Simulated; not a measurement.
# MgSe (zincblende type): Wannier functions and tight-binding models, part 2 of 3

Aim: build maximally localised Wannier functions for MgSe (zincblende type) from several sets of trial orbitals, and check spreads and centres, and how well the models interpolate the bands. The runs, in order: PBE, anion s p, 6×6×6; PBE, anion s p, 4×4×4; PBE, anion p, 6×6×6; PBE, all s p, disentangled, 6×6×6; PBE, cation s and anion p, disentangled, 6×6×6; r2SCAN, anion s p, 6×6×6; r2SCAN, cation s and anion p, disentangled, 6×6×6; r2SCAN, all s p, disentangled, 6×6×6; HSE06, anion s p, 6×6×6; HSE06, all s p, disentangled, 6×6×6 (level, trial orbitals, Wannier mesh).

Plane waves, PAW.

## 5. PBE, all s p, disentangled, 6×6×6

input.yaml

```yaml
crystal:
  lattice:
    - [0.0, 2.9735414851, 2.9735414851]
    - [2.9735414851, 0.0, 2.9735414851]
    - [2.9735414851, 2.9735414851, 0.0]
  atoms:
    - { symbol: Mg, position: [0.0, 0.0, 0.0] }
    - { symbol: Se, position: [0.25, 0.25, 0.25] }
kpoints:
  mp_grid: { grid: [6, 6, 6] }
  band_path:
    path:
      - [[0.0, 0.0, 0.0], [-0.5, -0.5, -5.254172939425e-17], [-0.375, -0.375, 0.25]]
      - [[-0.375, 2.091938835361e-17, 0.375], [0.0, 0.0, 0.0], [-6.246681166352e-17, 8.212181257888e-18, 0.5], [-0.5, -0.25, 0.25], [-0.5, -0.5, -5.254172939425e-17]]
    npoints: 10
hamiltonian:
  xc: pbe
scf:
  occupations: { method: fixed }
  n_extra_bands: 8
output:
  forces: false
  stress: false
  eigenvalues: true
  wannier:
    kmesh: [6, 6, 6]
    projections:
      - { species: Se, l: s, shell: 4 }
      - { species: Se, l: p, shell: 4 }
      - { species: Mg, l: s, shell: 3 }
      - { species: Mg, l: p, shell: 3 }
    minimise: true
    write_hr: true
    conv_tol: 1.0e-08
    max_iter: 3000
    disentanglement: { window: [-21.84, 22.81], frozen_window: [-3.84, 8.31] }
```

Launch:

```console
> dft run input.yaml --threads 4 --pin off --max-ram 3686MiB --backend cpu --events-out ev --progress --plain --runs-dir out
```

Log:

```text
Warning: RAYON_NUM_THREADS=4 ignored (pool sized by the plan → 4); use --threads N
Mg: the file doesn't list 3p, so it is added from the neutral free atom; the dataset's partial waves leave at most 1.8e-2 of an orbital's norm unspanned inside its sphere
scf.n_extra_bands = 8 over 13 filled bands (N_el = 26.0): the run solves 21 bands
Engine: dft, aarch64-unknown-linux-gnu
Pseudopotentials: kind: paw
Pseudopotential: Mg, paw, valence charge 10, recommended cutoff 420 eV (normal), Mg.paw
Pseudopotential: Se, paw, valence charge 16, recommended cutoff 420 eV (normal), Se.paw
Functional definition: PBE
  parameter kappa = 0.804
  parameter beta = 0.06672455060314922
  exchange = pbe_x(kappa = kappa, mu = beta*pi^2/3)
  correlation = pbe_c(beta = beta)
Crystal: 2 atoms, lattice volume = 52.584 Å³
Basis set: ecut = 420 eV, 965 PW (Γ)
Bands: 21, of which v1, the nominal top of the filled ones, is band 13 counted from 1 (12 counted from 0)
Symmetry: 24 space group operations
Space group: F-43m (ITA 216), of the structure as read, at distance tolerance 3.7e-5 Å
k-points: 16 of 216 (time reversal used)
Non-local potential: Mg, projectors of the file, l = 0: 3, l = 1: 2, l = 2: 1
Non-local potential: Se, projectors of the file, l = 0: 2, l = 1: 2, l = 2: 3, l = 3: 1
PAW form: soft (Blöchl's): semilocal exchange-correlation on the pseudo side does not see the compensation charge
PAW one-centre angular grid: Mg, 110 points (default); XC on 64 Gauss nodes
PAW one-centre angular grid: Se, 590 points (default); XC on 64 Gauss nodes
Initial density: superposition of atomic densities (neutral atoms: chi_scale 0, normalization atom), corrected by the library's trained network
Initial wavefunctions: pseudopotential atomic-orbital guess
Functional: x = pbe(κ = 0.804, μ = 0.2195149727645171), c = pbe(β = 0.06672455060314922)
SCF iter   1: F=—  HF=-7395.387467 eV  |F-HF|=—  |Δ(HF+E_count)|=         —  Δρ=5.50e-4  dr2=1.78e-4  ethr=1.77e-3  ⟨swp⟩=5.0  Hψ=1377  notcnv=0  defer=91
preconditioner: auto → none  [insulator: Δε(μ)=2.640 eV  Ē_g=13.422 eV  n_scr=14 (ndim 8)  ℏωp=14.5 eV  f_vac=0.120  ε∞_Penn≈2.2]
SCF iter   2: F=—  HF=-7395.386988 eV  |F-HF|=—  |Δ(HF+E_count)|=   4.79e-4  Δρ=2.82e-4  dr2=4.03e-5  ethr=6.86e-7  ⟨swp⟩=2.8  Hψ=731  notcnv=0  defer=92
SCF iter   3: F=—  HF=-7395.386969 eV  |F-HF|=—  |Δ(HF+E_count)|=   1.92e-5  Δρ=1.33e-4  dr2=3.78e-6  ethr=1.55e-7  ⟨swp⟩=2.0  Hψ=512  notcnv=0  defer=92
SCF iter   4: F=—  HF=-7395.386970 eV  |F-HF|=—  |Δ(HF+E_count)|=   7.14e-7  Δρ=5.46e-5  dr2=8.99e-7  ethr=1.45e-8  ⟨swp⟩=2.0  Hψ=480  notcnv=0  defer=92
iter 5 did not close the SCF: its close was put off for the readings that it lacked (scf_convergence_deferred on its scf_iter line)
SCF iter   5: F=-7395.386971 eV  HF=-7395.386971 eV  |F-HF|=1.12e-8  |Δ(HF+E_count)|=   1.23e-6  Δρ=7.94e-6  dr2=2.78e-8  ethr=3.46e-9  ⟨swp⟩=2.7  Hψ=465  notcnv=0  defer=92
SCF iter   6: F=-7395.386971 eV  HF=-7395.386971 eV  |F-HF|=1.62e-9  |Δ(HF+E_count)|=   3.25e-8  Δρ=2.50e-6  dr2=2.43e-9  ethr=1.07e-10  ⟨swp⟩=5.9  Hψ=1634  notcnv=0
SCF 1 converged in 6 iterations: F = -7395.386971 eV  dr2 = 2.43e-9
NSCF: frozen V_eff on 62 k-points
NSCF: frozen V_eff on 19 k-points
the Wannier pass solved 19 of the 216 points of its mesh, and has the states at the others by symmetry: states obtained by the crystal's operations at points that were solved too leave a residual of 2.69e-13 eV (read by the count's bands and the next), within 6.67e-6 eV
NSCF: frozen V_eff on 19 k-points
the Wannier pass solved 19 of the 216 points of its mesh, and has the states at the others by symmetry: states obtained by the crystal's operations at points that were solved too leave a residual of 4.12e-13 eV (read by the count's bands and the next), within 6.67e-6 eV
NSCF: frozen V_eff on 19 k-points
the Wannier pass solved 19 of the 216 points of its mesh, and has the states at the others by symmetry: states obtained by the crystal's operations at points that were solved too leave a residual of 4.78e-13 eV (read by the count's bands and the next), within 6.67e-6 eV
SCF converged after 6 iterations
Free energy (F): -7395.386971 eV
Harris-Foulkes:  -7395.386971 eV  (|F-HF|=1.62e-9)
Internal energy: -7395.386971 eV  (E = F + TS)
E sigma→0 (E₀):  -7395.386971 eV
Fermi energy:    4.164036 eV
--- Per-component energies (eV) ---
  E_band       = -772.984222
  E_kinetic    = 195.791550
  E_local      = -4409.093799  (includes V_loc(G=0)·N_el)
  E_nonlocal   = -501.257588
  E_hartree    = 1943.177429
  E_xc         = -134.101876
  E_vxc        = -136.753257  (∫ρ·V_xc dr)
  E_paw        = -2203.193780  (= ΣΔE_a)
  E_vpaw       = 191.976478  (= ΣTr[D̂ρ^β])
  E_aug_tail   = -0.000583  (compensation charges beyond the density's cutoff)
  E_ewald      = -2286.708323
  E_smearing   = -0.000000  (= −TS)
  E_closure    = -0.000000  (closes the sum)
  Σ components = -7395.386971   (vs F -7395.386971, Δ=0.00e0)
--- Band table (eV; the first three rows and the last of 16) ---
  k-point 0: bands = ["-70.2059", "-41.3462", "-41.3462", "-41.3462", "-41.3418", "-41.3418", "-36.9599", "-36.9599", "-36.9599", "-7.4402", "4.1640", "4.1640", "4.1640", "6.8103", "11.2953", "11.2953", "11.2953", "14.4706", "14.4706", "15.8357", "16.7040"]
  k-point 1: bands = ["-70.2059", "-41.3462", "-41.3462", "-41.3461", "-41.3418", "-41.3418", "-36.9603", "-36.9600", "-36.9600", "-7.3139", "2.9894", "4.0634", "4.0634", "7.8893", "11.1011", "11.5499", "11.5499", "13.7780", "13.7780", "15.5521", "17.3542"]
  k-point 2: bands = ["-70.2059", "-41.3461", "-41.3461", "-41.3460", "-41.3418", "-41.3418", "-36.9612", "-36.9601", "-36.9601", "-7.0361", "1.5486", "3.8826", "3.8826", "8.4561", "11.3628", "11.3628", "11.8587", "14.6353", "14.6353", "14.9109", "19.7669"]
  k-point 15: bands = ["-70.2059", "-41.3460", "-41.3459", "-41.3458", "-41.3419", "-41.3418", "-36.9615", "-36.9607", "-36.9606", "-6.6946", "1.5194", "2.5426", "2.8425", "8.7427", "10.2999", "12.6336", "13.0346", "15.6116", "17.1117", "17.7034", "18.3178"]
Wannier search: line search 1 of at most 3000: gauge-dependent spread (as the search counts it) 7.3667302 Å², largest recent change 3.3e0 Å² and fall left 2.5e-2 Å² against conv_tol 1.0e-8 Å², 0 stops escaped
```

Wall time 5.7 s (4 threads of Arm Neoverse V1, shared host); peak memory 0.41 GiB.

wannier.win, as written (k points left out):

```
! dft wannier90 interface
! projections by site (counted from 0) and shell: 1 4S, 1 4P, 0 3S, 0 3P
! states of the run's bands (counted from 1): 1-27
num_bands = 27
num_wann  = 8
num_iter  = 2000
conv_tol = 1e-8
conv_window = 5
dis_win_min = -21.84
dis_win_max = 22.81
dis_froz_min = -3.84
dis_froz_max = 8.31
dis_num_iter = 10000
guiding_centres = true
write_hr = true

begin unit_cell_cart
Ang
  0.0  2.9735414851  2.9735414851
  2.9735414851  0.0  2.9735414851
  2.9735414851  2.9735414851  0.0
end unit_cell_cart

begin atoms_frac
Mg  0.0  0.0  0.0
Se  0.25  0.25  0.25
end atoms_frac

mp_grid = 6 6 6
```

The windows are typed on the program's own energy scale, on which the last band filled by count tops at 4.16 eV.

The head of wannier.spreads.toml:

```toml
omega_i_ang2 = 11.240033992912089
omega_d_ang2 = 0.013586073377356907
omega_od_ang2 = 1.3475147815961879
omega_total_ang2 = 12.601134847885634
least_projectability = 0.7518384387611089
b_vectors_match_mmn = true
n_iter = 35
converged = true
rejected_fitted_steps = 1
dis_converged = true
dis_n_iter = 317
dis_n_moved = 0
dis_level_miss = 0.008663590812195927
```

The functions (centres in Å, on-site energies from the top of the filled bands):

```tsv
n	x	y	z	spread (Å²)	on-site (eV)	nearest atoms	distance (Å)
1	1.179	1.179	1.794	1.283	-2.109	Se2	0.53
2	1.794	1.794	1.794	1.283	-2.109	Se2	0.53
3	1.794	1.179	1.179	1.283	-2.109	Se2	0.53
4	1.179	1.794	1.179	1.283	-2.109	Se2	0.53
5	0.659	0.659	-0.659	1.867	5.998	Mg1	1.14
6	-0.659	-0.659	-0.659	1.867	5.998	Mg1	1.14
7	-0.659	0.659	0.659	1.867	5.998	Mg1	1.14
8	0.659	-0.659	0.659	1.867	5.998	Mg1	1.14
```

The largest hoppings ⟨m, 0|H|n, R⟩, one of each Hermitian pair (moduli):

```tsv
m	n	R	distance (Å)	|t| (eV)
2	4	0 0 0	0.87	2.790
1	4	0 0 0	0.87	2.790
3	4	0 0 0	0.87	2.790
1	2	0 0 0	0.87	2.790
2	3	0 0 0	0.87	2.790
1	3	0 0 0	0.87	2.790
2	5	0 1 0	2.22	1.232
3	5	0 0 0	2.22	1.232
4	5	1 0 0	2.22	1.232
2	8	0 0 1	2.22	1.232
3	8	0 0 0	2.22	1.232
4	7	0 0 1	2.22	1.232
4	6	1 0 0	2.22	1.232
3	6	0 0 1	2.22	1.232
```

Interpolated bands at the corners of the path, eV from the top of the filled bands:

```tsv
point	e1	e2	e3	e4	e5	e6	e7	e8
Γ	-11.58	0.00	0.00	0.00	2.65	8.22	8.22	8.22
X	-10.85	-2.93	-1.10	-1.10	3.44	6.90	11.29	11.29
U	-10.86	-2.62	-1.91	-0.88	4.37	7.68	10.08	10.23
K	-10.86	-2.62	-1.91	-0.88	4.37	7.68	10.08	10.23
Γ	-11.58	0.00	0.00	0.00	2.65	8.22	8.22	8.22
L	-11.02	-3.19	-0.36	-0.36	4.42	8.35	8.35	8.51
W	-10.85	-2.46	-1.84	-1.37	5.50	7.82	7.84	11.59
X	-10.85	-2.93	-1.10	-1.10	3.44	6.90	11.29	11.29
```

Along the path each interpolated band stays within 0.03, 0.02, 0.03, 0.01, 0.53, 1.99, 1.09, 1.09 eV of the nearest computed level, from the lowest band up; bands outside the frozen window needn't match, and between the mesh's points a coarse mesh lets the others stray too.

Misses of an eV or more mean that the model does not follow those bands.

## 6. PBE, cation s and anion p, disentangled, 6×6×6

input.yaml: that of step 5 with these lines changed.

```diff
@@ -19,3 +19,3 @@
   occupations: { method: fixed }
-  n_extra_bands: 8
+  n_extra_bands: 6
 output:
@@ -26,7 +26,3 @@
     kmesh: [6, 6, 6]
-    projections:
-      - { species: Se, l: s, shell: 4 }
-      - { species: Se, l: p, shell: 4 }
-      - { species: Mg, l: s, shell: 3 }
-      - { species: Mg, l: p, shell: 3 }
+    projections: [{ species: Mg, l: s, shell: 3 }, { species: Se, l: p, shell: 4 }]
     minimise: true
@@ -35,2 +31,6 @@
     max_iter: 3000
-    disentanglement: { window: [-21.84, 22.81], frozen_window: [-3.84, 8.31] }
+    disentanglement: { window: [-5.84, 18.81], frozen_window: [-2.84, 7.61] }
+  write_density: true
+  write_potential: true
+  elf: true
+  volumetric_format: npy
```

Launch:

```console
> dft run input.yaml --threads 4 --pin off --max-ram 3686MiB --backend cpu --events-out ev --progress --plain --runs-dir out
```

Log:

```text
Warning: RAYON_NUM_THREADS=4 ignored (pool sized by the plan → 4); use --threads N
scf.n_extra_bands = 6 over 13 filled bands (N_el = 26.0): the run solves 19 bands
[... 9 set-up lines as earlier in the session ...]
Crystal: 2 atoms, lattice volume = 52.584 Å³
Basis set: ecut = 420 eV, 965 PW (Γ)
Bands: 19, of which v1, the nominal top of the filled ones, is band 13 counted from 1 (12 counted from 0)
[... 2 set-up lines as earlier in the session ...]
k-points: 16 of 216 (time reversal used)
[... 8 set-up lines as earlier in the session ...]
SCF iter   1: F=—  HF=-7395.387581 eV  |F-HF|=—  |Δ(HF+E_count)|=         —  Δρ=5.46e-4  dr2=1.69e-4  ethr=1.77e-3  ⟨swp⟩=5.0  Hψ=1279  notcnv=0  defer=60
preconditioner: auto → none  [insulator: Δε(μ)=2.640 eV  Ē_g=12.049 eV  n_scr=14 (ndim 8)  ℏωp=14.5 eV  f_vac=0.120  ε∞_Penn≈2.4]
SCF iter   2: F=—  HF=-7395.386990 eV  |F-HF|=—  |Δ(HF+E_count)|=   5.91e-4  Δρ=2.90e-4  dr2=4.50e-5  ethr=6.49e-7  ⟨swp⟩=2.8  Hψ=700  notcnv=0  defer=60
SCF iter   3: F=—  HF=-7395.386969 eV  |F-HF|=—  |Δ(HF+E_count)|=   2.13e-5  Δρ=1.35e-4  dr2=3.85e-6  ethr=1.73e-7  ⟨swp⟩=2.0  Hψ=506  notcnv=0  defer=60
SCF iter   4: F=—  HF=-7395.386970 eV  |F-HF|=—  |Δ(HF+E_count)|=   7.97e-7  Δρ=5.56e-5  dr2=9.16e-7  ethr=1.48e-8  ⟨swp⟩=2.0  Hψ=472  notcnv=0  defer=60
iter 5 did not close the SCF: its close was put off for the readings that it lacked (scf_convergence_deferred on its scf_iter line)
SCF iter   5: F=-7395.386971 eV  HF=-7395.386971 eV  |F-HF|=9.55e-9  |Δ(HF+E_count)|=   1.31e-6  Δρ=8.43e-6  dr2=3.18e-8  ethr=3.52e-9  ⟨swp⟩=2.8  Hψ=469  notcnv=0  defer=60
SCF iter   6: F=-7395.386971 eV  HF=-7395.386971 eV  |F-HF|=2.04e-9  |Δ(HF+E_count)|=   3.48e-8  Δρ=2.61e-6  dr2=2.69e-9  ethr=1.22e-10  ⟨swp⟩=5.8  Hψ=1334  notcnv=0
SCF 1 converged in 6 iterations: F = -7395.386971 eV  dr2 = 2.69e-9
NSCF: frozen V_eff on 62 k-points
NSCF: frozen V_eff on 19 k-points
the Wannier pass solved 19 of the 216 points of its mesh, and has the states at the others by symmetry: states obtained by the crystal's operations at points that were solved too leave a residual of 2.36e-13 eV (read by the count's bands and the next), within 6.67e-6 eV
NSCF: frozen V_eff on 19 k-points
the Wannier pass solved 19 of the 216 points of its mesh, and has the states at the others by symmetry: states obtained by the crystal's operations at points that were solved too leave a residual of 2.81e-13 eV (read by the count's bands and the next), within 6.67e-6 eV
NSCF: frozen V_eff on 19 k-points
the Wannier pass solved 19 of the 216 points of its mesh, and has the states at the others by symmetry: states obtained by the crystal's operations at points that were solved too leave a residual of 3.60e-13 eV (read by the count's bands and the next), within 6.67e-6 eV
SCF converged after 6 iterations
Free energy (F): -7395.386971 eV
Harris-Foulkes:  -7395.386971 eV  (|F-HF|=2.04e-9)
Internal energy: -7395.386971 eV  (E = F + TS)
E sigma→0 (E₀):  -7395.386971 eV
Fermi energy:    4.164032 eV
--- Per-component energies (eV) ---
  E_band       = -772.984428
  E_kinetic    = 195.791574
  E_local      = -4409.093966  (includes V_loc(G=0)·N_el)
  E_nonlocal   = -501.257640
  E_hartree    = 1943.177570
  E_xc         = -134.101888
  E_vxc        = -136.753271  (∫ρ·V_xc dr)
  E_paw        = -2203.193714  (= ΣΔE_a)
  E_vpaw       = 191.976477  (= ΣTr[D̂ρ^β])
  E_aug_tail   = -0.000583  (compensation charges beyond the density's cutoff)
  E_ewald      = -2286.708323
  E_smearing   = -0.000000  (= −TS)
  E_closure    = -0.000000  (closes the sum)
  Σ components = -7395.386971   (vs F -7395.386971, Δ=0.00e0)
--- Band table (eV; the first three rows and the last of 16) ---
  k-point 0: bands = ["-70.2059", "-41.3462", "-41.3462", "-41.3462", "-41.3419", "-41.3419", "-36.9599", "-36.9599", "-36.9599", "-7.4402", "4.1640", "4.1640", "4.1640", "6.8103", "11.2953", "11.2953", "11.2953", "14.4706", "14.4706"]
  k-point 1: bands = ["-70.2059", "-41.3462", "-41.3462", "-41.3461", "-41.3419", "-41.3419", "-36.9603", "-36.9600", "-36.9600", "-7.3139", "2.9894", "4.0634", "4.0634", "7.8893", "11.1011", "11.5499", "11.5499", "13.7780", "13.7780"]
  k-point 2: bands = ["-70.2059", "-41.3461", "-41.3461", "-41.3460", "-41.3418", "-41.3418", "-36.9612", "-36.9601", "-36.9601", "-7.0361", "1.5486", "3.8826", "3.8826", "8.4561", "11.3628", "11.3628", "11.8587", "14.6353", "14.6353"]
  k-point 15: bands = ["-70.2059", "-41.3460", "-41.3459", "-41.3459", "-41.3419", "-41.3418", "-36.9615", "-36.9608", "-36.9606", "-6.6946", "1.5194", "2.5426", "2.8425", "8.7427", "10.2999", "12.6336", "13.0346", "15.6116", "17.1117"]
Wannier search: line search 1 of at most 3000: gauge-dependent spread (as the search counts it) 0.2128297 Å², largest recent change 9.9e-2 Å² and fall left 5.5e-5 Å² against conv_tol 1.0e-8 Å², 0 stops escaped
```

Run time: 3.6 s. Hardware: 4 threads of Arm Neoverse V1, shared host; peak memory 0.36 GiB.

wannier.win, as written (k points left out):

```
! dft wannier90 interface
! projections by site (counted from 0) and shell: 0 3S, 1 4P
! states of the run's bands (counted from 1): 1-23
num_bands = 23
num_wann  = 4
num_iter  = 2000
conv_tol = 1e-8
conv_window = 5
dis_win_min = -5.84
dis_win_max = 18.81
dis_froz_min = -2.84
dis_froz_max = 7.61
dis_num_iter = 10000
guiding_centres = true
write_hr = true

begin unit_cell_cart
Ang
  0.0  2.9735414851  2.9735414851
  2.9735414851  0.0  2.9735414851
  2.9735414851  2.9735414851  0.0
end unit_cell_cart

begin atoms_frac
Mg  0.0  0.0  0.0
Se  0.25  0.25  0.25
end atoms_frac

mp_grid = 6 6 6
```

The windows are typed on the program's own energy scale, on which the last band filled by count tops at 4.16 eV.

The head of wannier.spreads.toml:

```toml
omega_i_ang2 = 9.046629650313903
omega_d_ang2 = 0.0012562461672030669
omega_od_ang2 = 0.16384687788760324
omega_total_ang2 = 9.21173277436871
least_projectability = -6.511220579514535e-18
b_vectors_match_mmn = true
n_iter = 20
converged = true
rejected_fitted_steps = 0
dis_converged = true
dis_n_iter = 49
dis_n_moved = 1
dis_level_miss = 0.003568015192884511
```

The functions (centres in Å, on-site energies from the top of the filled bands):

```tsv
n	x	y	z	spread (Å²)	on-site (eV)	nearest atoms	distance (Å)
1	-1.487	-1.487	-1.487	2.918	4.527	4 atoms	2.58
2	1.535	1.392	1.535	2.098	-1.057	Se2	0.12
3	1.392	1.535	1.535	2.098	-1.057	Se2	0.12
4	1.535	1.535	1.392	2.098	-1.057	Se2	0.12
```

The largest hoppings ⟨m, 0|H|n, R⟩, one of each Hermitian pair (signs follow the phases of the functions):

```tsv
m	n	R	distance (Å)	t (eV)
3	1	0 0 1	3.02	-0.764
4	1	1 0 0	3.02	0.764
2	1	1 0 0	3.02	0.764
4	1	0 1 0	3.02	0.764
3	1	0 1 0	3.02	-0.764
2	1	0 0 1	3.02	0.764
3	1	1 1 0	2.93	0.761
4	1	0 1 1	2.93	-0.761
2	1	0 1 1	2.93	-0.761
4	1	1 0 1	2.93	-0.761
3	1	1 0 1	2.93	0.761
2	1	1 1 0	2.93	-0.761
2	1	1 0 1	3.07	0.382
4	1	1 1 0	3.07	0.382
```

Interpolated bands at the corners of the path, eV from the top of the filled bands:

```tsv
point	e1	e2	e3	e4
Γ	0.00	0.00	0.00	2.65
X	-2.93	-1.10	-1.10	3.44
U	-2.62	-1.92	-0.88	4.84
K	-2.62	-1.92	-0.88	4.84
Γ	0.00	0.00	0.00	2.65
L	-3.19	-0.36	-0.36	8.12
W	-2.47	-1.87	-1.38	5.22
X	-2.93	-1.10	-1.10	3.44
```

Along the path each interpolated band stays within 0.01, 0.01, 0.01, 1.18 eV of the nearest computed level, from the lowest band up; bands outside the frozen window needn't match, and between the mesh's points a coarse mesh lets the others stray too.

Misses of an eV or more mean that the model does not follow those bands.

The least projectability is 0.00: some state is hardly reached by the trial orbitals.

## 7. r2SCAN, anion s p, 6×6×6

input.yaml: that of step 6 with these lines changed.

```diff
@@ -16,3 +16,3 @@
 hamiltonian:
-  xc: pbe
+  xc: r2scan
 scf:
@@ -26,3 +26,3 @@
     kmesh: [6, 6, 6]
-    projections: [{ species: Mg, l: s, shell: 3 }, { species: Se, l: p, shell: 4 }]
+    projections: [{ species: Se, l: s, shell: 4 }, { species: Se, l: p, shell: 4 }]
     minimise: true
@@ -31,6 +31 @@
     max_iter: 3000
-    disentanglement: { window: [-5.84, 18.81], frozen_window: [-2.84, 7.61] }
-  write_density: true
-  write_potential: true
-  elf: true
-  volumetric_format: npy
```

Launch:

```console
> dft run input.yaml --threads 4 --pin off --max-ram 3686MiB --backend cpu --events-out ev --progress --plain --runs-dir out
```

Log, shortened:

```text
Warning: RAYON_NUM_THREADS=4 ignored (pool sized by the plan → 4); use --threads N
scf.n_extra_bands = 6 over 13 filled bands (N_el = 26.0): the run solves 19 bands
[...]
[... 1 set-up line as earlier in the session ...]
Pseudopotential: Mg, paw, valence charge 10, recommended cutoff 500 eV (meta_gga), Mg.paw
Pseudopotential: Se, paw, valence charge 16, recommended cutoff 500 eV (meta_gga), Se.paw
Functional definition: r2SCAN
[...]
Crystal: 2 atoms, lattice volume = 52.584 Å³
[...]
E sigma→0 (E₀):  -7407.467495 eV
Fermi energy:    3.855204 eV
[...]
--- Band table (eV; the first three rows and the last of 16) ---
  k-point 0: bands = ["-73.3037", "-42.3236", "-42.3236", "-42.3236", "-42.3182", "-42.3182", "-38.4031", "-38.4031", "-38.4031", "-8.1441", "3.8552", "3.8552", "3.8552", "7.1888", "11.6440", "11.6440", "11.6440", "14.7980", "14.7980"]
[...]
Wannier search: line search 1 of at most 3000: gauge-dependent spread (as the search counts it) 2.3543811 Å², largest recent change 5.9e-2 Å² and fall left 4.7e-5 Å² against conv_tol 1.0e-8 Å², 0 stops escaped
```

Wall time 3.3 s (4 threads of Arm Neoverse V1, shared host); peak memory 0.4 GiB.

wannier.win names the bands that the functions span: 10-13 (counted from 1; 13 are filled).

The head of wannier.spreads.toml:

```toml
omega_i_ang2 = 5.324707680179785
omega_d_ang2 = 0.00020158364469678486
omega_od_ang2 = 0.853147198093572
omega_total_ang2 = 6.178056461918054
least_projectability = 0.9488531215807174
b_vectors_match_mmn = true
n_iter = 23
converged = true
rejected_fitted_steps = 1
```

The functions (centres in Å, on-site energies from the top of the filled bands):

```tsv
n	x	y	z	spread (Å²)	on-site (eV)	nearest atoms	distance (Å)
1	1.122	1.851	1.851	1.545	-3.923	Se2	0.63
2	1.851	1.122	1.851	1.545	-3.923	Se2	0.63
3	1.122	1.122	1.122	1.545	-3.923	Se2	0.63
4	1.851	1.851	1.122	1.545	-3.923	Se2	0.63
```

Along the path each interpolated band stays within 0.00, 0.03, 0.01, 0.00 eV of the nearest computed level, from the lowest band up.

[end of part 2 of 3]
